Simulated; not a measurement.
# Li: properties of a relaxed candidate

This session takes a relaxed cell of Li and sets out to compute bands, density of states and charges, tighten the relaxation and test it by its phonons.

Computed with an electronic-structure code (DFT PBE, scalar-relativistic, plane waves, PAW, unless a step's input says otherwise).

3 further runs of the same task are left out: 2 that didn't finish, 1 set aside as unsound or not needed.

## 1. Starting point

Symmetry: I4_1/amd, No. 141, tetragonal system. Conventional cell: a = 5.664 Å, b = 5.664 Å, c = 7.978 Å, α = 90.00°, β = 90.00°, γ = 90.00°. Around Li (site symmetry -4m2) lie 16 Li at 3.31 to 3.46 Å. Li (site symmetry 2/m) has 6 Li at 2.83 Å as nearest neighbours.

As a file:

```cif
data_structure
_symmetry_space_group_name_H-M 'I4_1/amd:1'
_symmetry_Int_Tables_number 141
_cell_length_a 5.6636
_cell_length_b 5.6636
_cell_length_c 7.9775
_cell_angle_alpha 90.000
_cell_angle_beta 90.000
_cell_angle_gamma 90.000
_cell_volume 255.89
loop_
_atom_site_label
_atom_site_type_symbol
_atom_site_symmetry_multiplicity
_atom_site_Wyckoff_symbol
_atom_site_fract_x
_atom_site_fract_y
_atom_site_fract_z
_atom_site_occupancy
Li1 Li 4 a 0.00000 0.00000 0.00000 1
Li2 Li 8 d 0.50000 0.25000 0.12500 1
```

The cell was relaxed beforehand at this level, from a generated guess; it needn't be the stable form of this composition. At a tolerance of 0.05 Å it has space group Fd-3m (No. 227); it has 21.32 Å³/atom, an uncorrected energy of +0.05 eV/atom over the standard state.

## 2. Bands, states and charges

Input file input.yaml:

```yaml
crystal:
  lattice:
    - [-2.8318129371, 2.8318129371, 3.9887653247]
    - [2.8318129371, -2.8318129371, 3.9887653247]
    - [2.8318129371, 2.8318129371, -3.9887653247]
  atoms:
    - { symbol: Li, position: [0.0, 0.0, 0.0] }
    - { symbol: Li, position: [0.75, 0.25, 0.5] }
    - { symbol: Li, position: [0.375, 0.625, 0.75] }
    - { symbol: Li, position: [0.375, 0.125, 0.75] }
    - { symbol: Li, position: [0.375, 0.625, 0.25] }
    - { symbol: Li, position: [0.875, 0.625, 0.25] }
basis:
  ecutwfc: 420
kpoints:
  mp_grid: { grid: [10, 10, 10] }
  band_path:
    path:
      - [[0.0, 0.0, 0.0], [0.0, 0.0, 0.5], [0.25, 0.25, 0.25], [0.0, 0.5, 0.0], [0.0, 0.0, 0.0], [0.5, 0.5, -0.5], [0.37600627, 0.62399373, -0.37600627]]
      - [[-0.37600627, 0.37600627, 0.37600627], [0.0, 0.0, 0.0]]
      - [[0.0, 0.0, 0.5], [-0.25201254, 0.25201254, 0.5]]
      - [[0.5, 0.5, -0.25201254], [0.5, 0.5, -0.5]]
    npoints: 14
hamiltonian:
  xc: pbe
scf:
  occupations: { method: gaussian, width: 0.1 }
  n_extra_bands: 15
output:
  forces: true
  stress: true
  eigenvalues: true
  populations: true
  dos: { projected: true, de: 0.02, nscf_kmesh: { grid: [12, 12, 12] } }
  bader: true
  write_density: true
  write_potential: true
  elf: true
  volumetric_format: npy
```

Launch:

```
dft run input.yaml --threads 1 --pin off --max-ram 2560MiB --backend cpu --events-out ev --progress --plain --runs-dir out
```

Standard output:

```text
Warning: RAYON_NUM_THREADS=1 ignored (pool sized by the plan → 1); use --threads N
scf.n_extra_bands = 15 over 9 filled bands (N_el = 18.0): the run solves 24 bands
Engine: dft, aarch64-unknown-linux-gnu
Pseudopotentials: kind: paw
Pseudopotential: Li, paw, valence charge 3, recommended cutoff 420 eV (normal), Li.paw
Functional definition: PBE
  parameter kappa = 0.804
  parameter beta = 0.06672455060314922
  exchange = pbe_x(kappa = kappa, mu = beta*pi^2/3)
  correlation = pbe_c(beta = beta)
Crystal: 6 atoms, lattice volume = 127.946 Å³
Basis set: ecut = 420 eV, 2493 PW (Γ), exchange–correlation on 80×80×80 points (8 copies of the dense FFT grid, shifted against one another)
Bands: 24, of which v1, the nominal top of the filled ones, is band 9 counted from 1 (8 counted from 0)
Symmetry: 16 space group operations
Space group: I41/amd (ITA 141), of the structure as read, at distance tolerance 5.0e-5 Å
k-points: 102 of 1000
Non-local potential: Li, projectors of the file, l = 0: 3, l = 1: 2, l = 2: 1
PAW form: soft (Blöchl's): semilocal exchange-correlation on the pseudo side does not see the compensation charge
PAW one-centre angular grid: Li, 110 points (default); XC on 64 Gauss nodes
Initial density: superposition of atomic densities (neutral atoms: chi_scale 0, normalization atom), corrected by the library's trained network
Initial wavefunctions: pseudopotential atomic-orbital guess
Functional: x = pbe(κ = 0.804, μ = 0.2195149727645171), c = pbe(β = 0.06672455060314922)
SCF iter   1: F=—  HF=-1227.836618 eV  |F-HF|=—  |Δ(HF+E_count)|=         —  Δρ=6.13e-4  dr2=1.19e-3  ethr=1.77e-3  ⟨swp⟩=4.3  Hψ=9815  notcnv=0  defer=79
preconditioner: auto → Kerker (q_TF=auto, 1.968 Å⁻¹)  [metal: Δε(μ)=0.008 eV  Ē_g=6.845 eV  σ=0.100 eV  W_gap=0.04  n_scr=14 (ndim 8)  ℏωp=8.0 eV  f_vac=0.000  D(μ)=2.72/eV (n_scr^D=14)]
SCF iter   2: F=—  HF=-1227.836173 eV  |F-HF|=—  |Δ(HF+E_count)|=   4.45e-4  Δρ=3.98e-4  dr2=5.02e-4  ethr=6.62e-6  ⟨swp⟩=1.0  Hψ=3264  notcnv=0  defer=145
SCF iter   3: F=—  HF=-1227.836122 eV  |F-HF|=—  |Δ(HF+E_count)|=   5.10e-5  Δρ=2.43e-5  dr2=7.15e-7  ethr=2.79e-6  ⟨swp⟩=1.5  Hψ=1780  notcnv=0  defer=145
SCF iter   4: F=—  HF=-1227.836130 eV  |F-HF|=—  |Δ(HF+E_count)|=   8.42e-6  Δρ=9.85e-6  dr2=1.06e-7  ethr=3.97e-9  ⟨swp⟩=3.0  Hψ=2675  notcnv=0  defer=145
iter 5 did not close the SCF: its close was put off for the readings that it lacked (scf_convergence_deferred on its scf_iter line)
SCF iter   5: F=-1227.836130 eV  HF=-1227.836130 eV  |F-HF|=2.58e-9  |Δ(HF+E_count)|=   1.24e-7  Δρ=1.95e-6  dr2=6.46e-9  ethr=5.87e-10  ⟨swp⟩=2.9  Hψ=2561  notcnv=0  defer=145
SCF iter   6: F=-1227.836130 eV  HF=-1227.836130 eV  |F-HF|=3.09e-10  |Δ(HF+E_count)|=   1.33e-9  Δρ=3.68e-7  dr2=5.91e-10  ethr=3.59e-11  ⟨swp⟩=7.1  Hψ=12113  notcnv=0
SCF 1 converged in 6 iterations: F = -1227.836130 eV  dr2 = 5.91e-10
NSCF: frozen V_eff on 130 k-points
NSCF: frozen V_eff on 163 k-points
SCF converged after 6 iterations
Free energy (F): -1227.836130 eV
Harris-Foulkes:  -1227.836130 eV  (|F-HF|=3.09e-10)
Internal energy: -1227.822618 eV  (E = F + TS)
E sigma→0 (E₀):  -1227.829374 eV
Entropy (-TS):   -0.013512 eV (-2.252 meV/atom)
Fermi energy:    0.852615 eV
--- Per-component energies (eV) ---
  E_band       = -551.702835
  E_kinetic    = 126.785551
  E_local      = -811.035351  (includes V_loc(G=0)·N_el)
  E_nonlocal   = -199.462193
  E_hartree    = 242.507221
  E_xc         = -60.014692
  E_vxc        = -77.246695  (∫ρ·V_xc dr)
  E_paw        = -126.050675  (= ΣΔE_a)
  E_vpaw       = -75.758637  (= ΣTr[D̂ρ^β])
  E_aug_tail   = 0.000057  (compensation charges beyond the density's cutoff)
  E_ewald      = -400.552536
  E_smearing   = -0.013512  (= −TS)
  E_closure    = -0.000000  (closes the sum)
  Σ components = -1227.836130   (vs F -1227.836130, Δ=0.00e0)
--- Forces (eV/Å), atoms counted from 1 ---
  atom   1  Li     0.00000000    -0.00000000     0.00000000
  atom   2  Li     0.00000000    -0.00000000     0.00000000
  atom   3  Li     0.00000000     0.00000000     0.00000000
  atom   4  Li     0.00000000     0.00000000    -0.00000000
  atom   5  Li     0.00000000     0.00000000    -0.00000000
  atom   6  Li     0.00000000     0.00000000     0.00000000
  max |Σ_I F_I| component: 1.30e-18 eV/Å
--- Stress (GPa, compression-positive) ---
       -0.003919       0.000000       0.000000
        0.000000      -0.003919      -0.000000
        0.000000       0.000000       0.035114
  P = ⅓ Tr σ = 0.0091 GPa (0.091 kbar)
--- Band table (eV; the first three rows and the last of 102) ---
  k-point 0: bands = ["-45.8337", "-45.8310", "-45.6882", "-45.6597", "-45.6597", "-45.6594", "-2.6341", "1.3041", "1.9788", "1.9822", "1.9822", "3.5217", "3.5217", "3.5258", "4.3376", "4.3788", "5.0476", "6.3905", "6.3905", "6.4427", "7.6402", "11.0562", "11.0562", "11.0865"]
  k-point 1: bands = ["-45.8336", "-45.8311", "-45.6875", "-45.6604", "-45.6597", "-45.6594", "-2.5635", "1.2411", "1.7330", "1.7358", "1.8891", "2.9922", "3.9215", "3.9269", "4.4553", "4.5178", "5.2563", "6.3991", "6.4483", "6.9002", "7.8893", "10.6930", "10.9632", "10.9977"]
  k-point 2: bands = ["-45.8334", "-45.8312", "-45.6855", "-45.6624", "-45.6597", "-45.6594", "-2.3515", "1.0755", "1.3262", "1.3281", "1.6741", "2.0272", "4.7328", "4.7830", "4.7922", "4.9922", "5.8091", "6.4272", "6.4666", "7.5028", "8.8804", "9.9372", "10.1140", "10.6568"]
  k-point 101: bands = ["-45.8323", "-45.8323", "-45.6738", "-45.6738", "-45.6597", "-45.6597", "-0.8531", "-0.8531", "0.7028", "0.7028", "1.1235", "1.1235", "6.4035", "6.4035", "6.6320", "6.6320", "6.9955", "6.9955", "8.3959", "8.3959", "8.4799", "8.4799", "9.1655", "9.1655"]
--- Löwdin populations: 6 sites ---
  site symbol       q [e]
     0     Li      2.8536
     1     Li      2.8536
     2     Li      2.9620
     3     Li      2.9620
     4     Li      2.9620
     5     Li      2.9620
  spilling = 0.024708 (of n_electrons = 18.000000)
--- Bader charges: 6 sites ---
  site symbol  charge [e]  shift [e] shared [e]
     0     Li      0.8138     0.0004     0.6981
     1     Li      0.8138     0.0004     0.6981
     2     Li      0.7630     0.0001    -0.3490
     3     Li      0.7630     0.0001    -0.3490
     4     Li      0.7630     0.0001    -0.3490
     5     Li      0.7630     0.0001    -0.3490
  maxima off the nuclei: 2, with 4.6798 electrons
  on the straight line to a nucleus their density falls by 1.0e-1 of itself; PAW files or a low cutoff
  can make one that falls by little (a run on other files and one at a higher cutoff tell): if they did, read the shared
  charge, to which what the maxima have on the atom's side is counted
  estimated error of the sums over rays = 6.2e-4 e
```

Wall time 98 s (1 thread of Arm Neoverse V2, shared host); peak memory 0.55 GiB.

By site:

```
atom  Löwdin electrons
 Li1              2.85
 Li2              2.85
 Li3              2.96
 Li4              2.96
 Li5              2.96
 Li6              2.96
```

The Löwdin counts miss 0.44 of the 18 electrons, which the atomic orbitals do not span, so they are no charges.

bands.tsv at the labelled points (eV, zero at the Fermi level; the bands nearest the Fermi level):

```
point  band 7  band 8  band 9  band 10  band 11  band 12  band 13  band 14
    Γ   -3.49    0.45    1.13     1.13     1.13     2.67     2.67     2.67
    X   -1.72   -1.72   -0.14    -0.14     0.28     0.28     5.57     5.57
    P   -1.34   -1.34   -1.21    -1.21     1.71     1.71     3.40     3.40
    N   -2.17   -2.14    0.57     0.87     0.89     1.94     1.95     3.35
    Γ   -3.49    0.45    1.13     1.13     1.13     2.67     2.67     2.67
    M   -1.71   -1.71   -0.15    -0.15     0.27     0.27     5.55     5.55
    S   -1.54   -1.50   -1.43     0.08     0.39     1.93     3.71     4.09
   S0   -1.54   -1.50   -1.43     0.08     0.39     1.93     3.71     4.09
    Γ   -3.49    0.45    1.13     1.13     1.13     2.67     2.67     2.67
    X   -1.72   -1.72   -0.14    -0.14     0.28     0.28     5.57     5.57
    R   -1.34   -1.34   -1.21    -1.21     1.68     1.68     3.38     3.38
    G   -1.34   -1.34   -1.21    -1.21     1.68     1.68     3.38     3.38
    M   -1.71   -1.71   -0.15    -0.15     0.27     0.27     5.55     5.55
```

States per cell in windows of 1 eV, from dos.tsv and pdos.tsv (zero at the Fermi level):

| from | to | total | Li 2s |
| --- | --- | --- | --- |
| -3 | -2 | 1.32 | 1.26 |
| -2 | -1 | 1.89 | 1.81 |
| -1 | 0 | 2.54 | 2.15 |
| 0 | 1 | 3.40 | 1.55 |
| 1 | 2 | 1.79 | 0.37 |
| 2 | 3 | 1.56 | 0.34 |
| 3 | 4 | 2.70 | 0.71 |
| 4 | 5 | 2.93 | 0.73 |
| 5 | 6 | 2.92 | 0.40 |

Below -3 eV lie 12 or so more states.

The maps below are laid out on this run's own conventional cell (a, b, c = 5.664, 5.664, 7.978 Å).

Density in a lattice plane of the grid's cell (edges 5.66 and 7.98 Å, at 0.000 of the third edge), which holds Li.

Values in e/Å³, 12 rows by 8 columns:
```
0.24 0.05 0.04 0.04 0.04 0.04 0.04 0.05
0.04 0.04 0.04 0.05 0.25 0.05 0.04 0.04
0.05 0.05 0.04 0.18 9.38 0.18 0.04 0.05
0.06 0.05 0.05 0.05 0.25 0.05 0.05 0.05
0.07 0.06 0.05 0.05 0.04 0.05 0.05 0.06
0.08 0.07 0.06 0.05 0.05 0.05 0.06 0.07
0.07 0.09 3.68 0.08 0.06 0.08 3.66 0.09
0.06 0.08 3.66 0.09 0.07 0.09 3.68 0.08
0.05 0.05 0.06 0.07 0.08 0.07 0.06 0.05
0.04 0.05 0.05 0.06 0.07 0.06 0.05 0.05
0.24 0.05 0.05 0.05 0.06 0.05 0.05 0.05
9.45 0.18 0.04 0.05 0.05 0.05 0.04 0.18
```
Columns run along the first of these edges and rows up along the second, over one cell in 8 and 12 even steps from the bottom left corner. Atoms in the plane (fractional): Li at (0.00, 0.00), Li at (0.50, 0.75), Li at (0.75, 0.38), Li at (0.25, 0.38).

ELF in the same plane.

Values, 12 rows by 8 columns:
```
0.18 0.04 0.49 0.50 0.39 0.50 0.49 0.04
0.39 0.50 0.49 0.05 0.18 0.04 0.49 0.50
0.60 0.61 0.47 0.11 0.97 0.11 0.47 0.61
0.57 0.64 0.60 0.05 0.18 0.05 0.60 0.64
0.71 0.73 0.67 0.53 0.39 0.53 0.67 0.73
0.83 0.55 0.09 0.32 0.60 0.32 0.08 0.56
0.71 0.03 0.90 0.03 0.57 0.02 0.89 0.03
0.57 0.03 0.90 0.03 0.71 0.04 0.90 0.02
0.60 0.32 0.08 0.55 0.83 0.56 0.08 0.32
0.39 0.53 0.67 0.73 0.71 0.73 0.67 0.53
0.18 0.05 0.60 0.64 0.57 0.64 0.60 0.05
1.00 0.11 0.47 0.61 0.60 0.61 0.47 0.11
```
Columns run along the first of these edges and rows up along the second, over one cell in 8 and 12 even steps from the bottom left corner. Atoms in the plane (fractional): Li at (0.00, 0.00), Li at (0.50, 0.75), Li at (0.75, 0.38), Li at (0.25, 0.38).

Both are smooth fields of the valence electrons: close to the nuclei they are not physical.

Outside the cores ELF peaks at 0.83 between the atoms, 1.7 Å from Li.

## 3. A run with other settings

Input file input.yaml:

```yaml
crystal:
  lattice:
    - [-1.98226906, 1.98226906, 2.79213573]
    - [1.98226906, -1.98226906, 2.79213573]
    - [1.98226906, 1.98226906, -2.79213573]
  atoms:
    - { symbol: Li, position: [0.0, 0.0, 0.0] }
    - { symbol: Li, position: [0.75, 0.25, 0.5] }
    - { symbol: Li, position: [0.375, 0.625, 0.75] }
    - { symbol: Li, position: [0.375, 0.125, 0.75] }
    - { symbol: Li, position: [0.375, 0.625, 0.25] }
    - { symbol: Li, position: [0.875, 0.625, 0.25] }
basis:
  ecutwfc: 420
kpoints:
  mp_grid: { grid: [10, 10, 10] }
hamiltonian:
  xc: pbe
scf:
  occupations: { method: gaussian, width: 0.1 }
  max_iter: 60
output:
  forces: true
  eigenvalues: true
  stress: true
```

Launch:

```
dft run input.yaml --threads 1 --pin off --max-ram 2560MiB --backend cpu --events-out ev --progress --plain --runs-dir out
```

Standard output, shortened:

```text
Warning: RAYON_NUM_THREADS=1 ignored (pool sized by the plan → 1); use --threads N
[...]
[... 3 set-up lines as earlier in the session ...]
[...]
Crystal: 6 atoms, lattice volume = 43.886 Å³
Basis set: ecut = 420 eV, 869 PW (Γ), exchange–correlation on 54×54×54 points (8 copies of the dense FFT grid, shifted against one another)
[...]
  atom   6  Li     0.00000000     0.00000000     0.00000000
[...]
--- Stress (GPa, compression-positive) ---
       81.033392      -0.000000       0.000000
       -0.000000      81.033392       0.000000
        0.000000      -0.000000      80.896966
  P = ⅓ Tr σ = 80.9879 GPa (809.879 kbar)
--- Band table (eV; the first three rows and the last of 102) ---
  k-point 0: bands = ["-40.4624", "-39.6736", "-39.6736", "-39.6682", "-38.1317", "-38.0012", "2.5478", "6.5386", "7.7329", "7.7387", "7.7387", "11.3930", "11.3930", "11.4290", "12.5294"]
[...]
```

Wall time 2.7 s (1 thread of Arm Neoverse V2, shared host); peak memory 0.3 GiB.

## 4. Checking the result

The program finished normally. It gives a pressure of 81 GPa, far from the sound run.

The structure was scaled down until the atoms press into each other. The shortest distance in the input is 1.98 Å, between atoms 3 (Li) and 4 (Li).

Fix: restore the intended size.

```
    run     ending  energy change  pressure (GPa)  gap (eV)  force (eV/Å)  cycles   time
 step 2  converged              0             0.0      0.00          0.00       6   98 s
altered  converged  +1.59 eV/atom            81.0      0.00          0.00       6  2.7 s
```

Changing the structure moves the energy by +1.59 eV/atom, and the pressure goes from 0.0 to 81.0 GPa.

(Part 1 of 3 ends here.)
